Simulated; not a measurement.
# GaCu3: the cost of one run

Computed with an electronic-structure code (DFT PBE, scalar-relativistic, plane waves, PAW, unless a step's input says otherwise).

**1. The system as given**

It takes space group Pm-3n (No. 223, cubic). Conventional cell: a = 4.783 Å, b = 4.783 Å, c = 4.783 Å, α = 90.00°, β = 90.00°, γ = 90.00°. Around Ga (site symmetry m-3) lie 12 Cu at 2.67 Å. Around Cu (site symmetry -4m2) lie 2 Cu at 2.39 Å and 4 Ga at 2.67 Å.

Structure file:

```
Ga Cu
1.0
     4.78289    0.00000    0.00000
     0.00000    4.78289    0.00000
     0.00000    0.00000    4.78289
Ga Cu
2 6
Direct
  0.00000 0.00000 0.00000
  0.50000 0.50000 0.50000
  0.25000 0.00000 0.50000
  0.50000 0.75000 0.00000
  0.75000 0.00000 0.50000
  0.50000 0.25000 0.00000
  0.00000 0.50000 0.75000
  0.00000 0.50000 0.25000
```

A structure generator made this guess: species swapped into a database cell of Nb3Sn (Pm-3n, No. 223), with Cu on the Nb sites and Ga on the Sn sites. Its size is a rough estimate.

**2. Probe: one point on a coarse mesh**

Contents of input.yaml:

```yaml
crystal:
  lattice:
    - [4.78289036, 0.0, 0.0]
    - [0.0, 4.78289036, 0.0]
    - [0.0, 0.0, 4.78289036]
  atoms:
    - { symbol: Ga, position: [0.0, 0.0, 0.0] }
    - { symbol: Ga, position: [0.5, 0.5, 0.5] }
    - { symbol: Cu, position: [0.25, 0.0, 0.5] }
    - { symbol: Cu, position: [0.5, 0.75, 0.0] }
    - { symbol: Cu, position: [0.75, 0.0, 0.5] }
    - { symbol: Cu, position: [0.5, 0.25, 0.0] }
    - { symbol: Cu, position: [0.0, 0.5, 0.75] }
    - { symbol: Cu, position: [0.0, 0.5, 0.25] }
basis:
  ecutwfc: 420
kpoints:
  mp_grid: { grid: [4, 4, 4] }
hamiltonian:
  xc: pbe
scf:
  occupations: { method: gaussian, width: 0.1 }
  lower_state_search: "off"
output:
  forces: true
  stress: true
  eigenvalues: true
```

Started as:

```console
> dft run input.yaml --threads 1 --pin off --max-ram 2560MiB --backend cpu --events-out ev --progress --plain --runs-dir out
```

Q: Estimate wall time and peak memory on 1 thread of Intel Xeon at 2.50GHz (Skylake/Cascade Lake), shared host.

About 11 s, with a peak of 0.43 GiB.
